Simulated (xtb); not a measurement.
# [C6H12RuS6]3− ([Ru(ethanedithiolate)3]3-): GFN1-xTB

We compute a structure relaxation of [C6H12RuS6]3− ([Ru(ethanedithiolate)3]3-). 

Program for the calculation: xtb 6.7.1.

1 further run of the same task is left out (set aside as unsound or not needed).

### 1 The structure to begin with

The species is [C6H12RuS6]3− (25 atoms), meant as a doublet with charge -3. SMILES: `C1C[S][Ru-3]23([S]1)([S]CC[S]2)[S]CC[S]3`. All atoms were displaced at random from a relaxed shape. The run starts from this shape.

Some bond lengths: Ru1–S2 2.516 Å, S2–C3 1.766 Å, C3–C4 1.640 Å, Ru1–S5 2.494 Å, C4–S5 1.785 Å, Ru1–S10 2.314 Å, S10–C11 1.876 Å, C11–C12 1.557 Å, Ru1–S13 2.362 Å, C12–S13 1.842 Å, Ru1–S18 2.473 Å, S18–C19 1.852 Å, C19–C20 1.600 Å, Ru1–S21 2.370 Å, C20–S21 1.759 Å, C3–H6 0.929 Å. Some angles: Ru1–S2–C3 99.6°, S2–Ru1–S5 85.3°, S2–Ru1–S10 92.8°, S2–Ru1–S13 89.2°, S2–Ru1–S18 87.1°, S2–Ru1–S21 172.9°, S5–Ru1–S10 177.5°, S5–Ru1–S13 89.9°, S5–Ru1–S18 87.2°, S5–Ru1–S21 89.5°.

### 2 A structure relaxation at GFN1-xTB

File detailed.inp:

```
$opt
   engine=rf
$end
```

File struc.tmol:

```
$coord
     -0.139858630484      0.054140653471     -0.087040785300  ru
      0.107204163050     -0.065365626651      4.659346527400  s
      3.298441361489     -0.969089351231      5.028447834062  c
      5.102109358400      0.848638208047      3.282492072997  c
      4.570926242029      0.018594905066      0.057296496099  s
      3.551381203270     -2.666611431721      4.660877205561  h
      3.820837251381     -0.557658179377      7.183434814801  h
      4.694552125102      2.729180263707      3.534071311969  h
      7.007633593427      0.308573378890      3.863356089185  h
     -4.512477012994     -0.031728501632     -0.075494558679  s
     -4.990861181443      3.361180268827      0.831271624962  c
     -3.380606653388      5.064617192087     -0.947187425446  c
     -0.102045210730      4.514215561029      0.084187298852  s
     -4.588651873078      3.505876598189      2.641931608533  h
     -7.048394985935      3.803262798422      0.574174385706  h
     -3.606258849930      4.661765376839     -2.609409421928  h
     -3.899922289696      7.140386853682     -0.387696211728  h
      0.050701351924     -4.613369490788      0.023848343693  s
     -0.926967355913     -5.110461947870     -3.298932690282  c
      0.803209192011     -3.405872291674     -5.099293666474  c
      0.031501734498     -0.218187778349     -4.553710837033  s
     -2.831754597752     -4.682363391598     -3.541195579459  h
     -0.436923577275     -7.066101719723     -3.585075020073  h
      2.780826478693     -3.367265186948     -4.653337198323  h
      0.471694537968     -3.827243422943     -6.980024694746  h
$end
```

Launch:

```bash
$ xtb -I detailed.inp -c -3 -u 1 --gfn1 -o normal -P 1 -- struc.tmol > xtb.out
```

Standard output:

```text
* xtb version 6.7.1
[...]
[WARNING] Please study the warnings concerning your input carefully
-1- prog_main_parseArguments: The use of '--gfn1' is discouraged, please use '--gfn 1' next time
########################################################################
[...]
          :  # basis functions                 118          :
[...]
          :  # electrons                        83          :
[...]
          :  Hamiltonian                  GFN1-xTB          :
[...]
          :  net charge                         -3          :
          :  unpaired electrons                  1          :
[...]
   *** convergence criteria satisfied after 13 iterations ***
[...]
   *** GEOMETRY OPTIMIZATION CONVERGED AFTER 21 ITERATIONS ***
[...]
   *** convergence criteria satisfied after 3 iterations ***
[...]
         ::                     SUMMARY                     ::
         :::::::::::::::::::::::::::::::::::::::::::::::::::::
         :: total energy             -45.039976032060 Eh    ::
         :: gradient norm              0.000913868752 Eh/a0 ::
         :: HOMO-LUMO gap              1.715581509966 eV    ::
         ::.................................................::
         :: SCC energy               -45.282014578993 Eh    ::
         :: -> electrostatic           0.719549924830 Eh    ::
         :: repulsion energy           0.263568433333 Eh    ::
         :: dispersion energy         -0.021529886400 Eh    ::
         :: halogen bond corr.         0.000000000000 Eh    ::
         :: add. restraining           0.000000000000 Eh    ::
         :: total charge              -3.000000000000 e     ::
         :::::::::::::::::::::::::::::::::::::::::::::::::::::
[...]
        42        1.0576            0.1253758               3.4116 (HOMO)
        43                          0.1884223               5.1272 (LUMO)
[...]
     #   Z sym  total        # sym  WBO       # sym  WBO       # sym  WBO
 ---------------------------------------------------------------------------
     1  44 ru   4.408 --    18 s    0.800     5 s    0.799    13 s    0.672
                            10 s    0.672     2 s    0.662    21 s    0.662
     2  16 s    1.824 --     3 c    0.975     1 ru   0.662
     3   6 c    3.982 --     4 c    1.012     6 h    0.985     7 h    0.980
                             2 s    0.975
     4   6 c    3.983 --     3 c    1.012     8 h    0.985     9 h    0.980
                             5 s    0.967
     5  16 s    1.955 --     4 c    0.967     1 ru   0.799
     6   1 h    1.040 --     3 c    0.985
     7   1 h    1.039 --     3 c    0.980
     8   1 h    1.041 --     4 c    0.985
     9   1 h    1.039 --     4 c    0.980
    10  16 s    1.836 --    11 c    0.978     1 ru   0.672
[...]
          | TOTAL ENERGY              -45.039976032060 Eh   |
          | GRADIENT NORM               0.000913868752 Eh/α |
          | HOMO-LUMO GAP               1.715581509966 eV   |
           -------------------------------------------------
[...]
```

Standard error:

```text
normal termination of xtb
```

Run time: 2.6 s. Hardware: 1 thread of Intel Xeon at 2.70GHz, shared host.

The path in brief:

```csv
step,energy from the first frame kept (eV)
0,0.0000
1,-2.4627
2,-2.8629
3,-2.9597
4,-3.0074
5,-3.0295
6,-3.0383
7,-3.0424
8,-3.0443
9,-3.0458
10,-3.0473
11,-3.0496
12,-3.0519
13,-3.0538
14,-3.0558
15,-3.0567
16,-3.0572
17,-3.0576
18,-3.0570
19,-3.0576
20,-3.0577
```

After the run. Some bond lengths: Ru1–S2 2.526 Å, S2–C3 1.828 Å, C3–C4 1.529 Å, Ru1–S5 2.414 Å, C4–S5 1.829 Å, Ru1–S10 2.531 Å, S10–C11 1.824 Å, C11–C12 1.531 Å, Ru1–S13 2.531 Å, C12–S13 1.824 Å, Ru1–S18 2.413 Å, S18–C19 1.830 Å, C19–C20 1.530 Å, Ru1–S21 2.527 Å, C20–S21 1.827 Å, C3–H6 1.102 Å. Some angles: Ru1–S2–C3 100.4°, S2–Ru1–S5 86.1°, S2–Ru1–S10 94.0°, S2–Ru1–S13 89.8°, S2–Ru1–S18 90.5°, S2–Ru1–S21 175.0°, S5–Ru1–S10 173.8°, S5–Ru1–S13 90.4°, S5–Ru1–S18 95.7°, S5–Ru1–S21 90.5°.

### 3 What came out

At GFN1-xTB:

| quantity | value |
| --- | --- |
| total energy at the end | -45.03998 Eh |
| HOMO energy (partly filled) | 3.41 eV |
| LUMO energy | 5.13 eV |
| dispersion energy | -56.53 kJ/mol |

At the final geometry: Some bond lengths: Ru1–S2 2.526 Å, S2–C3 1.828 Å, C3–C4 1.529 Å, Ru1–S5 2.414 Å, C4–S5 1.829 Å, Ru1–S10 2.531 Å, S10–C11 1.824 Å, C11–C12 1.531 Å, Ru1–S13 2.531 Å, C12–S13 1.824 Å, Ru1–S18 2.413 Å, S18–C19 1.830 Å, C19–C20 1.530 Å, Ru1–S21 2.527 Å, C20–S21 1.827 Å, C3–H6 1.102 Å. Some angles: Ru1–S2–C3 100.4°, S2–Ru1–S5 86.1°, S2–Ru1–S10 94.0°, S2–Ru1–S13 89.8°, S2–Ru1–S18 90.5°, S2–Ru1–S21 175.0°, S5–Ru1–S10 173.8°, S5–Ru1–S13 90.4°, S5–Ru1–S18 95.7°, S5–Ru1–S21 90.5°. The optimisation took 21 steps and changed the energy by -3.058 eV. The HOMO lies at positive energy, 3.41 eV: the electron is unbound at this level or held by a compact basis; values depend on the basis.
